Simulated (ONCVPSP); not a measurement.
**Pseudopotential generation for F: ONCV, PBE**

Aim: build the potential from the settings below, then test how well it stands in for the atom: other configurations, scattering, ghost states and the plane-wave cutoff that it needs.

Program: ONCVPSP 4.0.1. Reference atom: PBE, scalar-relativistic, spherical and spin-unpolarised. All values are calculated.

### Step 1. The atom and the settings

Typed settings, in words:

| Item | Value |
| --- | --- |
| element | fluorine (F, Z = 9) |
| type | optimised norm-conserving Vanderbilt (ONCV) |
| frozen core | [He] |
| valence charge | 7 |
| reference configuration | 2s2 2p5 |
| partial waves | 2s: rc 0.55 bohr, ncon 4, nbas 9, qcut 14 1/bohr, 3 projectors, debl 1.3 Ha; 2p: rc 1.30 bohr, ncon 4, nbas 7, qcut 12.8 1/bohr, 2 projectors, debl 0.5 Ha; d scattering state at 0.04 Ha: rc 1.05 bohr, ncon 4, nbas 7, qcut 9.2 1/bohr, 2 projectors, debl 1.7 Ha |
| local potential | polynomial inside 0.45 bohr (lpopt 5, dvloc0 2 Ha) |
| core correction | polynomial model core, fcfact 0.6 |

The outer shells as boxes (Hund's rule for the drawing; the calculation is spin-unpolarised):

```
[He] core
2s [↑↓]
2p [↑↓][↑↓][↑ ]
```

### Step 2. The generation run

F.dat reads:

```
# ATOM AND REFERENCE CONFIGURATION
# atsym  z   nc   nv     iexc    psfile
  F 9.00    1    2        4      upf
#
#   n    l    f
    1    0    2.00
    2    0    2.00
    2    1    5.00
#
# PSEUDOPOTENTIAL AND OPTIMIZATION
# lmax
    2
#
#   l,   rc,      ep,       ncon, nbas, qcut
    0    0.55    0.00    4    9   14.00
    1    1.30    0.00    4    7   12.80
    2    1.05    0.04    4    7    9.20
#
# LOCAL POTENTIAL
# lloc, lpopt,  rc(5),   dvloc0
    4    5    0.45    2.00
#
# VANDERBILT-KLEINMAN-BYLANDER PROJECTORs
# l, nproj, debl
    0    3    1.30
    1    2    0.50
    2    2    1.70
#
# MODEL CORE CHARGE
# icmod, fcfact, rcfact
    1    0.60    0.00
#
# LOG DERIVATIVE ANALYSIS
# epsh1, epsh2, depsh
   -3.00    5.00    0.02
#
# OUTPUT GRID
# rlmax, drl
    6.00    0.01
#
# TEST CONFIGURATIONS
# ncnf
    4
# nvcnf
#   n    l    f
    2
    2    0    2.00
    2    1    4.00
#
    2
    2    0    2.00
    2    1    3.00
#
    2
    2    0    2.00
    2    1    2.00
#
    2
    2    0    1.00
    2    1    5.00
#
```

Run with:

```console
$ oncvpsp.x < F.dat > F.out
```

What the program wrote to F.out (without the consistency checks and plot data):

```text
ONCVPSP  (Optimized Norm-Conservinng Vanderbilt PSeudopotential)
scalar-relativistic version 4.0.1

#   n    l    f        energy (Ha)
    1    0    2.00    -2.4378532E+01
    2    0    2.00    -1.0987895E+00
    2    1    5.00    -4.0834358E-01

Reference configufation results
  iterations    20
  all-electron total energy (Ha)   -9.97443626D+01

Begin loop to  construct optimized pseudo wave functions
and semi-local pseudopoentials for all angular momenta

   Wellstate for l =  0  n =  3
     eigenvalue =   0.2012
     asymptotic potential =   0.7012
     half-point radius =  5.2984

   Wellstate for l =  0  n =  4
     eigenvalue =   1.5012
     asymptotic potential =   2.0012
     half-point radius =  3.7396

Calculating optimized projector #   1

 for l=   0

    Fraction of norm inside rc  0.130574
    Optimizing pswf for qcut=  13.98 a_B^-1,  ecut=  97.71 Ha
    Residual kinetic energy error=  6.28D-04 Ha

    Energy error per electron        Cutoff
         Ha          eV             Ha
         0.01000     0.27211       37.62
         0.00100     0.02721       59.41
         0.00010     0.00272      686.94
         0.00001     0.00027      832.04

Calculating optimized projector #   2

 for l=   0

    Fraction of norm inside rc  0.013198
    Optimizing pswf for qcut=  13.98 a_B^-1,  ecut=  97.71 Ha
    Residual kinetic energy error=  7.26D-05 Ha

    Energy error per electron        Cutoff
         Ha          eV             Ha
         0.01000     0.27211       22.16
         0.00100     0.02721       46.36
         0.00010     0.00272       74.93
         0.00001     0.00027      928.39

Calculating optimized projector #   3

 for l=   0

    Fraction of norm inside rc  0.018914
    Optimizing pswf for qcut=  13.98 a_B^-1,  ecut=  97.71 Ha
    Residual kinetic energy error=  2.71D-04 Ha

    Energy error per electron        Cutoff
         Ha          eV             Ha
         0.01000     0.27211       33.56
         0.00100     0.02721       64.77
         0.00010     0.00272      371.23
         0.00001     0.00027     1218.93

   Wellstate for l =  1  n =  3
     eigenvalue =   0.0917
     asymptotic potential =   0.5917
     half-point radius = 13.2452

Calculating optimized projector #   1

 for l=   1

    Fraction of norm inside rc  0.704493
    Optimizing pswf for qcut=  12.81 a_B^-1,  ecut=  82.04 Ha
    Residual kinetic energy error=  8.16D-09 Ha

    Energy error per electron        Cutoff
         Ha          eV             Ha
         0.01000     0.27211       36.28
         0.00100     0.02721       47.39
         0.00010     0.00272       56.88
         0.00001     0.00027       64.44

Calculating optimized projector #   2

 for l=   1

    Fraction of norm inside rc  0.022384
    Optimizing pswf for qcut=  12.81 a_B^-1,  ecut=  82.04 Ha
    Residual kinetic energy error=  4.28D-10 Ha

    Energy error per electron        Cutoff
         Ha          eV             Ha
         0.01000     0.27211       18.54
         0.00100     0.02721       32.96
         0.00010     0.00272       45.00
         0.00001     0.00027       55.32

   Wellstate for l =  2  n =  3
     eigenvalue =   0.0400
     asymptotic potential =   0.5400
     half-point radius = 49.3833

   Wellstate for l =  2  n =  4
     eigenvalue =   1.7400
     asymptotic potential =   2.2400
     half-point radius =  3.7953

Calculating optimized projector #   1

 for l=   2

    Fraction of norm inside rc  0.000001
    Optimizing pswf for qcut=   9.20 a_B^-1,  ecut=  42.30 Ha
    Residual kinetic energy error=  1.93D-09 Ha

    Energy error per electron        Cutoff
         Ha          eV             Ha
         0.01000     0.27211        0.01
         0.00100     0.02721        0.05
         0.00010     0.00272        0.17
         0.00001     0.00027        0.74

Calculating optimized projector #   2

 for l=   2

    Fraction of norm inside rc  0.035164
    Optimizing pswf for qcut=   9.20 a_B^-1,  ecut=  42.30 Ha
    Residual kinetic energy error=  2.83D-05 Ha

    Energy error per electron        Cutoff
         Ha          eV             Ha
         0.01000     0.27211       10.87
         0.00100     0.02721       23.36
         0.00010     0.00272       36.30
         0.00001     0.00027       47.44

Construct Vanderbilt / Kleinmman-Bylander projectors

B matrix Hermiticity error, ll=   0
   1   2    4.3636E-05
   1   3   -1.0864E-04
   2   3    1.7929E-05

  Orthonormal projector coefficients -1.0107E+03 -9.0361E+01  1.3249E+01

B matrix Hermiticity error, ll=   1
   1   2    1.0531E-05

  Orthonormal projector coefficients -3.0016E+00 -2.5477E+00

B matrix Hermiticity error, ll=   2
   1   2    4.2921E-08

  Orthonormal projector coefficients -1.4157E+01 -5.9836E+00

Model core correction analysis
  based on d2Exc/dn_idn_j

d2excae - all-electron derivatives

   -4.986596D-02   -4.082009D-02
   -4.123277D-02   -3.806026D-02

d2excps - pseudofunction derivatives with no core correction

   -4.796709D-02   -4.275795D-02
   -4.316965D-02   -3.963474D-02

rms 2nd derivative error    1.843330E-03

Polynomial model core charge

d2excps - pseudofunction derivatives with core correction

   -4.795103D-02   -4.243262D-02
   -4.284471D-02   -3.911471D-02

rms 2nd derivative error    1.579351E-03

Pseudoatom total energy  -24.025303

Diagnostic tests using Vanderbilt-Kleinman-Bylander pseudopotentials
  1 or more projectors used as specified by nproj input data

   l    rcore       rmatch      e in        delta e   norm test  slope test

   0   0.5513508   0.5680910  -1.0987895  -0.0000056   1.0000653   1.0000613
   0   0.5513508   0.5680910   0.2012105   0.0000422   1.0003886   1.0003886
   0   0.5513508   0.5680910   1.5012105   0.0000796   1.0004255   1.0004255

   1   1.3047798   1.3443958  -0.4083436  -0.0000048   1.0000489   1.0000605
   1   1.3047798   1.3443958   0.0916564  -0.0000021   1.0000950   1.0000950

   2   1.0519859   1.0839265   0.0400000   0.0000145   1.0000562   1.0000562
   2   1.0519859   1.0839265   1.7400000   0.0000377   1.0000917   1.0000917

 Testing for bound ghosts
   n   l    E NL Schr. Eq   E Basis Diag.   E Cutoff

       0                      -26.365900   1462.55  WARNING - GHOST(-)
   1   0       -1.098795       -0.678752   1462.55

   2   1       -0.408348       -0.403085    130.38

 Testing for highly-localized positive-energy ghosts
       l    <radius>/rc     E Basis Diag.   E Cutoff

       0        0.442701       20.705145   1462.55  WARNING - GHOST(+)

Test configuration 0

   n   l     f        eae           eps        diff
   1   0  2.0000  -24.37853201
   2   0  2.0000   -1.09878951   -1.09879507   -5.56D-06
   2   1  5.0000   -0.40834358   -0.40834835   -4.77D-06

    Total energies and differences
      AE_ref= -9.97443626D+01  AE_tst= -9.97443626D+01  dif=  0.00D+00
      PS_ref= -2.40253027D+01  PS_tst= -2.40253027D+01  dif= -7.11D-15
      PSP excitation error=  7.11D-15

Test configuration 1

   n   l     f        eae           eps        diff
   1   0  2.0000  -25.14104769
   2   0  2.0000   -1.74146106   -1.74166749   -2.06D-04
   2   1  4.0000   -1.04032161   -1.03891242    1.41D-03

    Total energies and differences
      AE_ref= -9.97443626D+01  AE_tst= -9.90317940D+01  dif=  7.13D-01
      PS_ref= -2.40253027D+01  PS_tst= -2.33131880D+01  dif=  7.12D-01
      PSP excitation error=  4.54D-04

Test configuration 2

   n   l     f        eae           eps        diff
   1   0  2.0000  -26.10145694
   2   0  2.0000   -2.49865894   -2.49751031    1.15D-03
   2   1  3.0000   -1.80083139   -1.79421899    6.61D-03

    Total energies and differences
      AE_ref= -9.97443626D+01  AE_tst= -9.76211871D+01  dif=  2.12D+00
      PS_ref= -2.40253027D+01  PS_tst= -2.19060863D+01  dif=  2.12D+00
      PSP excitation error=  3.96D-03

Test configuration 3

   n   l     f        eae           eps        diff
   1   0  2.0000  -27.24451375
   2   0  2.0000   -3.35182559   -3.34572580    6.10D-03
   2   1  2.0000   -2.67390524   -2.65501733    1.89D-02

    Total energies and differences
      AE_ref= -9.97443626D+01  AE_tst= -9.53928083D+01  dif=  4.35D+00
      PS_ref= -2.40253027D+01  PS_tst= -1.96896224D+01  dif=  4.34D+00
      PSP excitation error=  1.59D-02

Test configuration 4

   n   l     f        eae           eps        diff
   1   0  2.0000  -25.14260214
   2   0  1.0000   -1.74771231   -1.74874435   -1.03D-03
   2   1  5.0000   -1.04486635   -1.04572569   -8.59D-04

    Total energies and differences
      AE_ref= -9.97443626D+01  AE_tst= -9.83297974D+01  dif=  1.41D+00
      PS_ref= -2.40253027D+01  PS_tst= -2.26102986D+01  dif=  1.42D+00
      PSP excitation error= -4.39D-04
```

Run time: 4.4 s. Hardware: 1 thread, shared host.

Partial waves on a coarse radial grid (AE all-electron, PS pseudo):

| r (bohr) | 2p AE | 2p PS |
| --- | --- | --- |
| 0.065 | 0.0681 | 0.0293 |
| 0.130 | 0.2075 | 0.1123 |
| 0.195 | 0.3621 | 0.2367 |
| 0.260 | 0.5058 | 0.3850 |
| 0.325 | 0.6276 | 0.5378 |
| 0.390 | 0.7251 | 0.6776 |
| 0.455 | 0.7991 | 0.7921 |
| 0.520 | 0.8514 | 0.8748 |
| 0.585 | 0.8845 | 0.9248 |
| 0.650 | 0.9017 | 0.9464 |
| 0.715 | 0.9059 | 0.9460 |
| 0.780 | 0.8999 | 0.9307 |
| 0.845 | 0.8860 | 0.9066 |
| 0.910 | 0.8662 | 0.8781 |
| 0.975 | 0.8419 | 0.8479 |
| 1.040 | 0.8146 | 0.8170 |
| 1.105 | 0.7852 | 0.7859 |
| 1.170 | 0.7545 | 0.7546 |
| 1.235 | 0.7231 | 0.7231 |
| 1.300 | 0.6916 | 0.6915 |
| 1.365 | 0.6602 | 0.6602 |
| 1.430 | 0.6293 | 0.6293 |
| 1.495 | 0.5991 | 0.5991 |
| 1.560 | 0.5698 | 0.5698 |
| 1.625 | 0.5414 | 0.5413 |
| 1.690 | 0.5139 | 0.5139 |

Densities times 4π (e/bohr³); a dash where the program caps the true core:

| r (bohr) | pseudo valence | true core | model core |
| --- | --- | --- | --- |
| 0.065 | 3.07 | – | 170.8 |
| 0.195 | 10.2 | 169.2 | 103.2 |
| 0.325 | 17.82 | 19.48 | 19.45 |
| 0.455 | 20.28 | 2.287 | 2.287 |
| 0.585 | 17.62 | 0.2792 | 0.2792 |
| 0.715 | 12.83 | 0.03512 | 0.03512 |
| 0.845 | 8.631 | 0.004517 | 0.004517 |
| 0.975 | 5.694 | 0.0005938 | 0.0005938 |
| 1.105 | 3.762 | 7.967e-05 | 7.967e-05 |
| 1.235 | 2.495 | 1.076e-05 | 1.076e-05 |
| 1.365 | 1.66 | 1.492e-06 | 1.492e-06 |
| 1.495 | 1.109 | 2.126e-07 | 2.126e-07 |
| 1.625 | 0.7459 | 0 | 0 |

### Step 3. The configuration tests of the same run

The tests as a table, with energies relative to 2s2 2p5.

```tsv
valence configuration	charge	ΔE all-electron (eV)	error AE − PS (meV)
2s2 2p4	+1	19.390	+12
2s2 2p3	+2	57.775	+108
2s2 2p2	+3	118.413	+433
2s1 2p5	+1	38.492	-12
```

### Step 4. Does it scatter like the atom?

Taken from the files of the generation run. The phase is arctan(r·R′/R) of the radial function R, unwrapped, with energies in Ha. A pole is an energy at which the radial function vanishes at the test radius. The pseudo phase is shifted by a multiple of π to meet the all-electron one at the reference energy. Levels narrower than the energy grid can be missing from the poles. The last column is the largest difference on the grid between −0.5 and +0.5 Ha.

| channel | radius (bohr) | reference (Ha) | poles AE | poles PS | window around the reference with phases within 0.05 rad (Ha) | largest difference near zero (rad) |
| --- | --- | --- | --- | --- | --- | --- |
| s | 0.56 | -1.10 | none | none | the whole range | 0.000 |
| p | 1.32 | -0.41 | 0.60 | 0.60 | the whole range | 0.000 |
| d | 1.06 | 0.04 | none | none | the whole range | 0.000 |

Phases (rad) along the scan:

| E (Ha) | s AE | s PS | p AE | p PS |
| --- | --- | --- | --- | --- |
| -2.98 | 0.160 | 0.160 | 1.061 | 1.061 |
| -2.54 | 0.086 | 0.086 | 0.973 | 0.973 |
| -2.10 | 0.009 | 0.009 | 0.830 | 0.830 |
| -1.66 | -0.070 | -0.070 | 0.569 | 0.569 |
| -1.22 | -0.150 | -0.150 | 0.052 | 0.052 |
| -0.78 | -0.229 | -0.229 | -0.668 | -0.668 |
| -0.34 | -0.307 | -0.307 | -1.149 | -1.149 |
| 0.10 | -0.383 | -0.383 | -1.401 | -1.401 |
| 0.54 | -0.457 | -0.457 | -1.553 | -1.553 |
| 0.98 | -0.527 | -0.527 | -1.667 | -1.667 |
| 1.42 | -0.593 | -0.593 | -1.768 | -1.768 |
| 1.86 | -0.655 | -0.655 | -1.876 | -1.876 |
| 2.30 | -0.714 | -0.714 | -2.012 | -2.012 |
| 2.74 | -0.768 | -0.768 | -2.210 | -2.211 |
| 3.18 | -0.819 | -0.819 | -2.538 | -2.540 |
| 3.62 | -0.866 | -0.866 | -3.058 | -3.062 |
| 4.06 | -0.909 | -0.909 | -3.616 | -3.621 |
| 4.50 | -0.950 | -0.950 | -3.988 | -3.992 |
| 4.94 | -0.987 | -0.987 | -4.203 | -4.206 |

### Step 5. Plane-wave cutoff and ghosts

Read off the output, the cutoffs (Ha) at which the residual kinetic energy of the hardest occupied pseudo-wave falls to 1 and 0.1 mHa per electron: 59 Ha and 687 Ha.

The program's own ghost test: GHOST(-) flagged for s at -717.5 eV; GHOST(+) flagged for s at 563.4 eV.

Cutoff (Ha) at which the first wave of each channel reaches a given error (Ha per electron):

| error | s | p | d |
| --- | --- | --- | --- |
| 1.0e-02 | 37.6 | 36.3 | 0.0 |
| 3.2e-03 | 46.5 | 42.2 | 0.0 |
| 1.0e-03 | 59.4 | 47.4 | 0.1 |
| 3.2e-04 | 282.4 | 52.4 | 0.1 |
| 1.0e-04 | 686.9 | 56.9 | 0.2 |
| 3.2e-05 | 770.8 | 60.7 | 0.4 |
| 1.0e-05 | 832.0 | 64.4 | 0.7 |

### Step 6. What came out

| quantity | value |
| --- | --- |
| cutoffs for 1 and 0.1 mHa per electron, occupied waves | 59 Ha and 687 Ha |
| bound ghosts | s at -717.45 eV |
| GHOST(+) flags | s at 563 eV |
| largest test error (AE − PS) | +433 meV, for 2s2 2p2 |
| largest phase difference near zero energy, channels read | 0.000 rad |
| rms error of d²Exc/dn², without and with the model core | 1.84 and 1.58 mHa |

**Reading.** It has a bound ghost (s), a state that the atom doesn't have, and that rules the file out. The worst unpolarised test, 2s2 2p2, is off by 433 meV on 118.4 eV; by total energies transferability rates as poor. That test lies far up in energy; among those under 40 eV, nearer to bonding, the largest error is 12 meV. The potential is hard: the looser tolerance needs 59 Ha. The tighter tolerance needs 687 Ha, and converged work needs a cutoff nearer that. At the looser tolerance the 2s wave is the slowest; 2p needs 47 Ha. Near zero energy the phases of the channels with partial waves agree within 0.001 rad. The program also flags highly localised states, GHOST(+) (s). These are tests on the free atom; a crystal test is still owed.
